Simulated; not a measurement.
# MoPt2: a trial structure relaxed, part 3 of 3

The task: take a trial cell of MoPt2 to zero force and stress.

DFT PBE, scalar-relativistic, plane waves, PAW. Earlier steps stand in the parts before.

## (6) Relaxing again on a mesh for the new cell

input.yaml reads:

```yaml
crystal:
  lattice:
    - [4.4854562393, 0.0, 0.0]
    - [-2.2427281196, 3.8845190508, 0.0]
    - [0.0, 0.0, 2.6913490849]
  atoms:
    - { symbol: Mo, position: [0.0, 0.0, 0.0] }
    - { symbol: Pt, position: [0.3333333333, 0.6666666667, 0.5] }
    - { symbol: Pt, position: [0.6666666667, 0.3333333333, 0.5] }
basis:
  ecutwfc: 420
kpoints:
  mp_grid: { grid: [12, 12, 18] }
hamiltonian:
  xc: pbe
scf:
  occupations: { method: gaussian, width: 0.1 }
output:
  forces: true
  stress: true
  eigenvalues: true
  write_density: true
  write_potential: true
  elf: true
  volumetric_format: npy
relax:
  adjacent_minimum: "off"
  f_tol: 0.01
  max_steps: 80
  cell: { stress_tol: 0.05 }
```

Command:

```bash
$ dft run input.yaml --threads 1 --pin off --max-ram 2560MiB --backend cpu --events-out ev --progress --plain --runs-dir out
```

Standard output:

```text
Warning: RAYON_NUM_THREADS=1 ignored (pool sized by the plan → 1); use --threads N
Engine: dft, aarch64-unknown-linux-gnu
Pseudopotentials: kind: paw
Pseudopotential: Mo, paw, valence charge 14, recommended cutoff 420 eV (normal), Mo.paw
Pseudopotential: Pt, paw, valence charge 18, recommended cutoff 420 eV (normal), Pt.paw
Functional definition: PBE
  parameter kappa = 0.804
  parameter beta = 0.06672455060314922
  exchange = pbe_x(kappa = kappa, mu = beta*pi^2/3)
  correlation = pbe_c(beta = beta)
Crystal: 3 atoms, lattice volume = 46.894 Å³
Basis set: ecut = 420 eV, 927 PW (Γ), exchange–correlation on 60×60×36 points (8 copies of the dense FFT grid, shifted against one another)
Bands: 30, of which v1, the nominal top of the filled ones, is band 25 counted from 1 (24 counted from 0)
Symmetry: 24 space group operations
Space group: P6/mmm (ITA 191), of the structure as read, at distance tolerance 3.6e-5 Å
k-points: 190 of 2592
Non-local potential: Mo, projectors of the file, l = 0: 3, l = 1: 2, l = 2: 2, l = 3: 1
Non-local potential: Pt, projectors of the file, l = 0: 3, l = 1: 2, l = 2: 2, l = 3: 1
PAW form: soft (Blöchl's): semilocal exchange-correlation on the pseudo side does not see the compensation charge
PAW one-centre angular grid: Mo, 590 points (default); XC on 64 Gauss nodes
PAW one-centre angular grid: Pt, 590 points (default); XC on 64 Gauss nodes
Initial density: superposition of atomic densities (neutral atoms: chi_scale 0, normalization atom), corrected by the library's trained network
Initial wavefunctions: pseudopotential atomic-orbital guess
Functional: x = pbe(κ = 0.804, μ = 0.2195149727645171), c = pbe(β = 0.06672455060314922)
SCF iter   1: F=—  HF=-30002.645834 eV  |F-HF|=—  |Δ(HF+E_count)|=         —  Δρ=6.69e-3  dr2=7.14e-3  ethr=1.77e-3  ⟨swp⟩=5.1  Hψ=20277  notcnv=0
preconditioner: auto → none  [metal: Δε(μ)=0.007 eV  Ē_g=6.000 eV  σ=0.100 eV  W_gap=0.04  n_scr=8 (ndim 8)  ℏωp=27.6 eV  f_vac=0.000  D(μ)=2.69/eV (n_scr^D=26)  sad-step TF]
SCF iter   2: F=—  HF=-30002.649718 eV  |F-HF|=—  |Δ(HF+E_count)|=   3.88e-3  Δρ=3.83e-3  dr2=2.48e-3  ethr=1.43e-5  ⟨swp⟩=1.9  Hψ=8821  notcnv=0
SCF iter   3: F=—  HF=-30002.650746 eV  |F-HF|=—  |Δ(HF+E_count)|=   1.03e-3  Δρ=2.72e-4  dr2=2.07e-5  ethr=4.96e-6  ⟨swp⟩=2.0  Hψ=7843  notcnv=0
SCF iter   4: F=—  HF=-30002.650751 eV  |F-HF|=—  |Δ(HF+E_count)|=   4.92e-6  Δρ=6.17e-5  dr2=1.57e-6  ethr=4.14e-8  ⟨swp⟩=2.1  Hψ=8668  notcnv=0
iter 5 did not close the SCF: its close was put off for the readings that it lacked (scf_convergence_deferred on its scf_iter line)
SCF iter   5: F=-30002.650751 eV  HF=-30002.650751 eV  |F-HF|=5.34e-9  |Δ(HF+E_count)|=   5.25e-7  Δρ=1.23e-5  dr2=3.07e-8  ethr=3.14e-9  ⟨swp⟩=2.0  Hψ=9112  notcnv=0
SCF iter   6: F=-30002.650751 eV  HF=-30002.650751 eV  |F-HF|=9.39e-10  |Δ(HF+E_count)|=   3.65e-9  Δρ=2.71e-6  dr2=2.37e-9  ethr=6.15e-11  ⟨swp⟩=6.4  Hψ=32282  notcnv=0
SCF 1 converged in 6 iterations: F = -30002.650751 eV  dr2 = 2.37e-9
relax step   1: F+E_penalty+E_count = -30002.65075082 eV  Δ(F+E_penalty+E_count) = +0.000e0 eV  max|allowed force component| = 8.018e-17 eV/Å  Δτ_max = 0.0000 Å  P = -0.041 GPa  Ω = 46.894 Å³  (6 SCF iters, dr2 threshold 1.00e-7 eV, accepted)
Crystal: 3 atoms, lattice volume = 46.872 Å³
Initial density: handed on by an earlier stage of this run
Initial wavefunctions: those handed on with the density
iter 1 solved again at ethr=9.38e-8 eV; its pass at ethr=3.10e-3 eV (dr2=4.69e-5 eV) is discarded
SCF iter   1: F=—  HF=-30002.650725 eV  |F-HF|=—  |Δ(HF+E_count)|=         —  Δρ=2.73e-4  dr2=2.79e-5  ethr=9.38e-8  ⟨swp⟩=3.3  Hψ=27134  notcnv=0
preconditioner: auto → none  [metal: Δε(μ)=0.016 eV  Ē_g=6.002 eV  σ=0.100 eV  W_gap=0.09  n_scr=8 (ndim 8)  ℏωp=27.7 eV  f_vac=0.000  D(μ)=2.69/eV (n_scr^D=26)]
SCF iter   2: F=—  HF=-30002.650722 eV  |F-HF|=—  |Δ(HF+E_count)|=   2.73e-6  Δρ=1.17e-4  dr2=3.12e-6  ethr=5.57e-8  ⟨swp⟩=1.0  Hψ=5715  notcnv=0
SCF iter   3: F=—  HF=-30002.650722 eV  |F-HF|=—  |Δ(HF+E_count)|=   1.01e-8  Δρ=3.08e-5  dr2=2.97e-7  ethr=6.25e-9  ⟨swp⟩=1.3  Hψ=6110  notcnv=0
iter 4 did not close the SCF: its close was put off for the readings that it lacked (scf_convergence_deferred on its scf_iter line)
SCF iter   4: F=-30002.650722 eV  HF=-30002.650722 eV  |F-HF|=5.09e-11  |Δ(HF+E_count)|=   9.05e-9  Δρ=3.05e-6  dr2=1.39e-9  ethr=5.94e-10  ⟨swp⟩=2.3  Hψ=7991  notcnv=0
iter 5 did not close the SCF: its close was put off for the readings that it lacked (scf_convergence_deferred on its scf_iter line)
SCF iter   5: F=-30002.650722 eV  HF=-30002.650722 eV  |F-HF|=3.64e-11  |Δ(HF+E_count)|=  2.15e-10  Δρ=7.81e-7  dr2=7.18e-11  ethr=2.79e-12  ⟨swp⟩=2.0  Hψ=10132  notcnv=0
SCF iter   6: F=-30002.650722 eV  HF=-30002.650722 eV  |F-HF|=1.46e-11  |Δ(HF+E_count)|=  4.73e-11  Δρ=1.38e-7  dr2=3.84e-12  ethr=1.00e-12  ⟨swp⟩=4.0  Hψ=24184  notcnv=0
SCF 2 converged in 6 iterations: F = -30002.650722 eV  dr2 = 3.84e-12
relax step   2: F+E_penalty+E_count = -30002.65072244 eV  Δ(F+E_penalty+E_count) = +2.838e-5 eV  max|allowed force component| = 5.551e-17 eV/Å  Δτ_max = 0.0000 Å  P = +0.091 GPa  Ω = 46.872 Å³  energy of the carried Pulay correction = +1.137e-5 eV  (6 SCF iters, dr2 threshold 2.21e-7 eV, rejected (line search))
Crystal: 3 atoms, lattice volume = 46.888 Å³
iter 1 solved again at ethr=3.51e-8 eV; its pass at ethr=3.10e-3 eV (dr2=1.76e-5 eV) is discarded
SCF iter   1: F=—  HF=-30002.650804 eV  |F-HF|=—  |Δ(HF+E_count)|=         —  Δρ=1.64e-4  dr2=1.21e-5  ethr=3.51e-8  ⟨swp⟩=3.0  Hψ=26505  notcnv=0
preconditioner: auto → none  [metal: Δε(μ)=0.013 eV  Ē_g=6.000 eV  σ=0.100 eV  W_gap=0.07  n_scr=8 (ndim 8)  ℏωp=27.7 eV  f_vac=0.000  D(μ)=2.69/eV (n_scr^D=26)]
SCF iter   2: F=—  HF=-30002.650806 eV  |F-HF|=—  |Δ(HF+E_count)|=   2.05e-6  Δρ=6.84e-5  dr2=1.35e-6  ethr=2.42e-8  ⟨swp⟩=1.0  Hψ=5713  notcnv=0
SCF iter   3: F=—  HF=-30002.650806 eV  |F-HF|=—  |Δ(HF+E_count)|=   2.98e-7  Δρ=1.93e-5  dr2=1.42e-7  ethr=2.70e-9  ⟨swp⟩=1.7  Hψ=6806  notcnv=0
SCF iter   4: F=—  HF=-30002.650806 eV  |F-HF|=—  |Δ(HF+E_count)|=   9.60e-9  Δρ=2.04e-6  dr2=4.63e-10  ethr=2.85e-10  ⟨swp⟩=2.4  Hψ=8524  notcnv=0
iter 5 did not close the SCF: its close was put off for the readings that it lacked (scf_convergence_deferred on its scf_iter line)
SCF iter   5: F=-30002.650806 eV  HF=-30002.650806 eV  |F-HF|=2.91e-11  |Δ(HF+E_count)|=  1.64e-10  Δρ=4.70e-7  dr2=2.39e-11  ethr=1.00e-12  ⟨swp⟩=2.3  Hψ=9744  notcnv=0
SCF iter   6: F=-30002.650806 eV  HF=-30002.650806 eV  |F-HF|=3.64e-12  |Δ(HF+E_count)|=  2.18e-11  Δρ=7.80e-8  dr2=1.05e-12  ethr=1.00e-12  ⟨swp⟩=4.0  Hψ=23962  notcnv=0
SCF 3 converged in 6 iterations: F = -30002.650806 eV  dr2 = 1.05e-12
relax step   3: F+E_penalty+E_count = -30002.65080618 eV  Δ(F+E_penalty+E_count) = -5.536e-5 eV  max|allowed force component| = 6.476e-17 eV/Å  Δτ_max = 0.0000 Å  P = -0.007 GPa  Ω = 46.888 Å³  energy of the carried Pulay correction = +3.232e-6 eV  (6 SCF iters, accepted)
Basis set: ecut = 420 eV, 927 PW (Γ), exchange–correlation on 60×60×40 points (8 copies of the dense FFT grid, shifted against one another)
Initial wavefunctions: pseudopotential atomic-orbital guess (no wavefunctions were taken with the density)
iter 1 solved again at ethr=2.16e-8 eV; its pass at ethr=3.10e-3 eV (dr2=1.08e-5 eV) is discarded
SCF iter   1: F=—  HF=-30002.650806 eV  |F-HF|=—  |Δ(HF+E_count)|=         —  Δρ=4.05e-6  dr2=4.32e-10  ethr=2.16e-8  ⟨swp⟩=3.2  Hψ=34679  notcnv=0
eigensolver tolerance schedule: the retry pair's looser diagonalisation over-reported the residual by 24993.40 of it (diagonalisation noise at 0.21 of the residual, at the tolerance the schedule requests for it); recorded, not acted on — ethr = c·dr2/N_el stays at c = 1.0e-1
preconditioner: auto → none  [metal: Δε(μ)=0.013 eV  Ē_g=5.999 eV  σ=0.100 eV  W_gap=0.07  n_scr=8 (ndim 8)  ℏωp=27.7 eV  f_vac=0.000  D(μ)=2.69/eV (n_scr^D=26)]
SCF iter   2: F=—  HF=-30002.650800 eV  |F-HF|=—  |Δ(HF+E_count)|=   6.21e-6  Δρ=2.01e-6  dr2=9.73e-11  ethr=1.00e-12  ⟨swp⟩=3.0  Hψ=12891  notcnv=0
iter 3 did not close the SCF: its close was put off for the readings that it lacked (scf_convergence_deferred on its scf_iter line)
SCF iter   3: F=-30002.650800 eV  HF=-30002.650800 eV  |F-HF|=6.91e-11  |Δ(HF+E_count)|=   3.23e-9  Δρ=3.10e-7  dr2=8.00e-12  ethr=1.00e-12  ⟨swp⟩=1.0  Hψ=5700  notcnv=0
iter 4 did not close the SCF: its close was put off for the readings that it lacked (scf_convergence_deferred on its scf_iter line)
SCF iter   4: F=-30002.650800 eV  HF=-30002.650800 eV  |F-HF|=0.00e0  |Δ(HF+E_count)|=  8.00e-11  Δρ=8.33e-8  dr2=3.46e-13  ethr=1.00e-12  ⟨swp⟩=1.0  Hψ=5700  notcnv=0
iter 5 did not close the SCF: its close was put off for the readings that it lacked (scf_convergence_deferred on its scf_iter line)
SCF iter   5: F=-30002.650800 eV  HF=-30002.650800 eV  |F-HF|=0.00e0  |Δ(HF+E_count)|=    0.00e0  Δρ=1.48e-8  dr2=3.63e-14  ethr=1.00e-12  ⟨swp⟩=1.0  Hψ=5700  notcnv=0
iter 6 did not close the SCF: its close was put off for the readings that it lacked (scf_convergence_deferred on its scf_iter line)
SCF iter   6: F=-30002.650800 eV  HF=-30002.650800 eV  |F-HF|=3.64e-12  |Δ(HF+E_count)|=  7.28e-12  Δρ=3.00e-9  dr2=3.74e-15  ethr=1.00e-12  ⟨swp⟩=1.0  Hψ=5700  notcnv=0
SCF iter   7: F=-30002.650800 eV  HF=-30002.650800 eV  |F-HF|=3.64e-12  |Δ(HF+E_count)|=    0.00e0  Δρ=4.08e-10  dr2=2.36e-17  ethr=1.00e-12  ⟨swp⟩=2.0  Hψ=15783  notcnv=0
SCF 4 converged in 7 iterations: F = -30002.650800 eV  dr2 = 2.36e-17
relax step   4: F+E_penalty+E_count = -30002.65079991 eV  Δ(F+E_penalty+E_count) = +6.271e-6 eV  max|allowed force component| = 4.626e-17 eV/Å  Δτ_max = 0.0000 Å  P = -0.007 GPa  Ω = 46.888 Å³  stress off target by 8.43e-3 GPa  SCF on the basis re-selected at this cell (its energy is not comparable with the rows above)  (7 SCF iters)
basis re-selected at this cell: Δ(F+E_penalty+E_count) = +6.271e-6 eV, ΔP = +0.000 GPa vs the last step (what re-selecting the basis moved, of the pressure what is left beyond the Pulay correction that the steps carried, after the strain that the cell walked since its last selection, with what the two solves' SCF thresholds leave and, on support functions, any second-order correction that the steps lacked; it is no measure of the basis error at this ecutwfc). The dense FFT grid was sized anew with the basis: this SCF ran on 30×30×20 points, the steps before it on 30×30×18, so part of this shift can come from that change (see relax.cell in the input reference). This SCF's stress stands 8.43e-3 GPa from its target on what of the cell is left free (relax.cell.stress_tol is 5.00e-2 GPa) and its largest allowed force component is 4.63e-17 eV/Å (relax.f_tol is 1.00e-2 eV/Å): within both
SCF converged after 7 iterations
Free energy (F): -30002.650800 eV
Harris-Foulkes:  -30002.650800 eV  (|F-HF|=3.64e-12)
Internal energy: -30002.637345 eV  (E = F + TS)
E sigma→0 (E₀):  -30002.644072 eV
Entropy (-TS):   -0.013455 eV (-4.485 meV/atom)
Fermi energy:    21.879264 eV
--- Per-component energies (eV) ---
  E_band       = -354.704209
  E_kinetic    = 1714.503595
  E_local      = -3919.587220  (includes V_loc(G=0)·N_el)
  E_nonlocal   = 539.147320
  E_hartree    = 1433.572464
  E_xc         = -707.772317
  E_vxc        = -835.663591  (∫ρ·V_xc dr)
  E_paw        = -22108.359980  (= ΣΔE_a)
  E_vpaw       = -720.249685  (= ΣTr[D̂ρ^β])
  E_aug_tail   = 0.000445  (compensation charges beyond the density's cutoff)
  E_ewald      = -6954.141651
  E_smearing   = -0.013455  (= −TS)
  E_closure    = 0.000000  (closes the sum)
  Σ components = -30002.650800   (vs F -30002.650800, Δ=0.00e0)
--- Forces (eV/Å), atoms counted from 1 ---
  atom   1  Mo     0.00000000    -0.00000000     0.00000000
  atom   2  Pt     0.00000000    -0.00000000     0.00000000
  atom   3  Pt     0.00000000     0.00000000     0.00000000
  max |Σ_I F_I| component: 1.85e-17 eV/Å
--- Stress (GPa, compression-positive) ---
       -0.005764      -0.000000       0.000000
        0.000000      -0.005764       0.000000
        0.000000       0.000000      -0.008426
  P = ⅓ Tr σ = -0.0067 GPa (-0.067 kbar)
--- Band table (eV; the first three rows and the last of 190) ---
  k-point 0: bands = ["-76.6180", "-76.5738", "-39.4151", "-31.0147", "-31.0147", "-30.6687", "-30.6687", "-30.6356", "-30.5684", "-13.4718", "-13.4718", "-12.8348", "12.7357", "15.7586", "16.9887", "17.8633", "17.8633", "17.8788", "17.8788", "19.4393", "19.7077", "19.7077", "20.1576", "20.1576", "20.7664", "20.7664", "24.2359", "24.2359", "27.6603", "30.1167"]
  k-point 1: bands = ["-76.6175", "-76.5733", "-39.4113", "-31.0136", "-31.0136", "-30.6679", "-30.6679", "-30.6461", "-30.5785", "-13.4682", "-13.4682", "-12.8679", "12.8229", "15.8405", "17.1165", "17.8320", "17.8320", "17.8508", "17.8508", "19.3522", "19.3522", "19.5610", "20.5442", "20.5442", "20.6963", "20.6963", "24.1639", "24.1639", "27.6822", "30.2518"]
  k-point 2: bands = ["-76.6161", "-76.5719", "-39.4004", "-31.0105", "-31.0105", "-30.6763", "-30.6653", "-30.6653", "-30.6073", "-13.4580", "-13.4580", "-12.9623", "13.0764", "16.0793", "17.4948", "17.7091", "17.7091", "17.7680", "17.7680", "18.9351", "18.9351", "19.9231", "20.5010", "20.5010", "21.0877", "21.0877", "23.9791", "23.9791", "27.7476", "30.3954"]
  k-point 189: bands = ["-76.5792", "-76.5792", "-39.2876", "-31.0172", "-30.9377", "-30.9377", "-30.8103", "-30.8103", "-30.6006", "-13.8640", "-13.3538", "-13.3538", "15.4998", "16.7783", "16.9243", "16.9243", "17.2350", "17.2350", "18.4236", "18.4236", "19.6312", "21.0991", "21.0991", "21.9983", "23.0844", "23.0844", "24.2296", "24.6797", "26.9476", "26.9476"]
--- Relaxed structure (3 steps of the walk, 2 accepted, 1 SCFs on fresh bases) ---
  F+E_penalty+E_count = -30002.65079991 eV   max|allowed force component| = 4.626e-17 eV/Å   (the final SCF, on the basis selected at the relaxed cell)
  cell:  # Å, volume = 46.8883 Å³
    - [4.4837317256772, -2.8856330457670443e-11, 0.0]
    - [-2.2418658628136097, 3.8830255782051233, 0.0]
    - [0.0, 0.0, 2.693114820808141]
  atoms:
    - { symbol: Mo, position: [2.413739852763062e-35, 2.2035388499379757e-35, 0.0] }
    - { symbol: Pt, position: [0.3333333333333333, 0.6666666666666666, 0.5] }
    - { symbol: Pt, position: [0.6666666666666666, 0.33333333333333326, 0.5] }
```

Wall time 58 s (1 thread of Arm Neoverse V2, shared host); peak memory 0.48 GiB.

Step by step:

| step | energy from step 1 (eV/cell) | largest force component (eV/Å) | pressure (GPa) | volume (Å³) |
| --- | --- | --- | --- | --- |
| 1 | 0.0000 | 0.0000 | -0.04 | 46.89 |
| 2 | 0.0000 | 0.0000 | 0.09 | 46.87 |
| 3 | -0.0001 | 0.0000 | -0.01 | 46.89 |
| 4 | 0.0000 | 0.0000 | -0.01 | 46.89 |

Step 1 is the start. Step 4 repeats the geometry before it on a plane-wave basis chosen anew for that cell, so its energy need not be comparable with the rows above. Step 2 was tried and not accepted.

|  | before | after | change |
| --- | --- | --- | --- |
| a (Å) | 4.485 | 4.484 | 0.0 % |
| b (Å) | 4.485 | 4.484 | 0.0 % |
| c (Å) | 2.691 | 2.693 | +0.1 % |
| volume (Å³/atom) | 15.63 | 15.63 | 0.0 % |
| shortest distance (Å) | 2.590 | 2.589 | 0.0 % |
| space group (0.01 Å) | P6/mmm | P6/mmm | same |

Forces and stress were held to the start's 24 operations: a distortion of lower symmetry was not tested.

Density in a lattice plane of the grid's cell (edges 4.48 and 4.48 Å, at 0.500 of the third edge), which holds Pt.

Values in e/Å³, 12 rows by 12 columns:
```
 0.35  0.29  0.26  0.33  0.56  0.91  0.90  0.56  0.33  0.26  0.29  0.35
 0.27  0.26  0.36  0.93  2.86  4.21  2.75  0.89  0.36  0.26  0.27  0.29
 0.25  0.33  0.93  4.37  8.82  8.76  4.22  0.92  0.33  0.25  0.26  0.26
 0.32  0.56  2.86  8.82 11.67  8.75  2.92  0.59  0.33  0.33  0.36  0.33
 0.44  0.91  4.21  8.76  8.75  4.38  1.07  0.48  0.59  0.92  0.89  0.56
 0.52  0.90  2.75  4.22  2.92  1.07  0.57  1.07  2.92  4.22  2.75  0.90
 0.44  0.56  0.89  0.92  0.59  0.48  1.07  4.38  8.75  8.76  4.21  0.91
 0.32  0.33  0.36  0.33  0.33  0.59  2.92  8.75 11.67  8.82  2.86  0.56
 0.25  0.26  0.26  0.25  0.33  0.92  4.22  8.76  8.82  4.37  0.93  0.33
 0.27  0.29  0.27  0.26  0.36  0.89  2.75  4.21  2.86  0.93  0.36  0.26
 0.35  0.35  0.29  0.26  0.33  0.56  0.90  0.91  0.56  0.33  0.26  0.29
 0.41  0.35  0.27  0.25  0.32  0.44  0.52  0.44  0.32  0.25  0.27  0.35
```
Columns run along the first of these edges and rows up along the second, over one cell in 12 and 12 even steps from the bottom left corner. Atoms in the plane (fractional): Pt at (0.33, 0.67), Pt at (0.67, 0.33).

ELF in the same plane.

Ten even steps from ' ' (0.27) to '@' (0.68):
```
....  ........                  ........    ....
..  ........      ..::::..      ........    ....
  ........    ..--++++++==::    ..........      
........  ..--++##%%%%%%**--..  ................
....    ..--**%%@@@@@@@@**--..    ..............
..      --##@@@@@@@@@@%%**::      ..............
      ::++%%@@@@@@@@@@##==..                    
      --##@@@@@@@@@@%%++::                      
..  ..==**%%@@@@%%##==::..      ..::----::..    
..  ..::++******++--..........--++******++::..  
..    ..::----::..      ..::==##%%@@@@%%**==..  
                        ::++%%@@@@@@@@@@##--    
                      ..==##@@@@@@@@@@%%++::    
................      ::**%%@@@@@@@@@@##--      
................    ..--**@@@@@@@@%%**--..    ..
..................  ..--**%%%%%%##++--..  ......
        ..........    ::==++++++--..    ........
......    ........      ..::::..      ........  
......    ........                  ........  ..
......  ..........    ......    ..........  ....
```
Columns run along the first of these edges and rows up along the second, over one cell in 24 and 20 even steps from the bottom left corner. Atoms in the plane (fractional): Pt at (0.33, 0.67), Pt at (0.67, 0.33).

Both are smooth fields of the valence electrons: close to the nuclei they are not physical.

## (7) Changed: starting moments, mp_grid.grid [4, 4, 6], dispersion d3bjatm, spin_polarized true

input.yaml reads:

```yaml
crystal:
  lattice:
    - [4.4837317257, 0.0, 0.0]
    - [-2.2418658628, 3.8830255782, 0.0]
    - [0.0, 0.0, 2.6931148208]
  atoms:
    - { symbol: Mo, position: [0.0, 0.0, 0.0], spin: 1.0 }
    - { symbol: Pt, position: [0.3333333333, 0.6666666667, 0.5], spin: 3.0 }
    - { symbol: Pt, position: [0.6666666667, 0.3333333333, 0.5], spin: 1.0 }
basis:
  ecutwfc: 420
kpoints:
  mp_grid: { grid: [4, 4, 6] }
hamiltonian:
  xc: pbe
  dispersion: d3bjatm
scf:
  occupations: { method: gaussian, width: 0.1 }
output:
  forces: true
  eigenvalues: true
  stress: true
magnetization:
  spin_polarized: true
```

Command:

```bash
$ dft run input.yaml --threads 1 --pin off --max-ram 2560MiB --backend cpu --events-out ev --progress --plain --runs-dir out
```

Standard output (excerpt; [...] marks lines left out):

```text
Warning: where an SCF of this run starts from atoms to list the orders of its open shells, Pt (site 1, from 0) starts with 1.00 μB on its 5d shell and 1.00 μB on its 6s shell, in the place of the 3.00 μB that the deck gives it: its open shells can hold no more by Hund's first rule. To [...]
Warning: RAYON_NUM_THREADS=1 ignored (pool sized by the plan → 1); use --threads N
[...]
[... 4 set-up lines as earlier in the session ...]
[...]
Crystal: 3 atoms, lattice volume = 46.888 Å³
[...]
WARN: the starting moments were not kept: the SCF closed with an absolute magnetisation of 5.3e-6 μB, where they sum to 5 μB in size (3 sites). That is at most 0.1 of that sum. Measured as dr2_m measures the in/out step, that magnetisation stands 3.5e-12 eV from none, at or under the [...]
Per-site moments (μB) at R_I (Å): [(-1.264485834237582e-6, 1.11090986358), (1.0796025121700086e-6, 1.0678320340064358), (1.5713004303735527e-6, 1.0678320340064358)]
Free energy (F): -30004.653960 eV
[...]
E sigma→0 (E₀):  -30004.648591 eV
Entropy (-TS):   -0.010739 eV (-3.580 meV/atom)
Fermi energy:    21.799495 eV
[...]
--- Forces (eV/Å), atoms counted from 1 ---
  atom   1  Mo    -0.00000000     0.00000000    -0.00000000
  atom   2  Pt     0.00000000     0.00000000     0.00000000
  atom   3  Pt     0.00000000    -0.00000000    -0.00000000
[...]
--- Stress (GPa, compression-positive) ---
       -7.158251       0.000000       0.000000
        0.000000      -7.158251       0.000000
        0.000000       0.000000      -4.960438
  P = ⅓ Tr σ = -6.4256 GPa (-64.256 kbar)
--- Band table (eV; the first three rows and the last of 32) ---
[...]
```

Run time: 7.5 s. Hardware: 1 thread of Arm Neoverse V2, shared host; peak memory 0.34 GiB.

| run | ending | energy change | pressure (GPa) | gap (eV) | force (eV/Å) | cycles | time |
| --- | --- | --- | --- | --- | --- | --- | --- |
| step 6 | converged | 0 | 0.0 | 0.00 | 0.00 | - | 58 s |
| variant | converged | -667.7 meV/atom (dispersion and other settings together) | -6.4 | 0.00 | 0.00 | 12 | 7.5 s |

Changing the spin polarisation, k-point mesh and dispersion term moves the energy by -667.7 meV/atom, and the pressure goes from 0.0 to -6.4 GPa. The moments died out, so spin adds nothing to this shift.

## (8) Summary of results

This closing draws on all 3 parts. Changes of volume or cell count from the first structure of part 1.

```
                              quantity                                                                       value
symmetry at the end (tolerance 0.05 Å)                                                space group P6/mmm (No. 191)
                     conventional cell  a = 4.484 Å, b = 4.484 Å, c = 2.693 Å, α = 90.00°, β = 90.00°, γ = 120.00°
                                volume                                                               15.63 Å³/atom
              energy over the elements                                                               -0.19 eV/atom
                       gap on the mesh                                                                none (metal)
```

The space group P6/mmm (No. 191) is kept, and the volume per atom shrinks by 15.2 % from the first guess. It lies below the elements, which doesn't yet make it stable: competing phases were not computed in this session. No finished test with a distortion of lower symmetry is shown, so the end may be a saddle point. The runs treat Pt without spin-orbit coupling. Other magnetic orders were not searched.
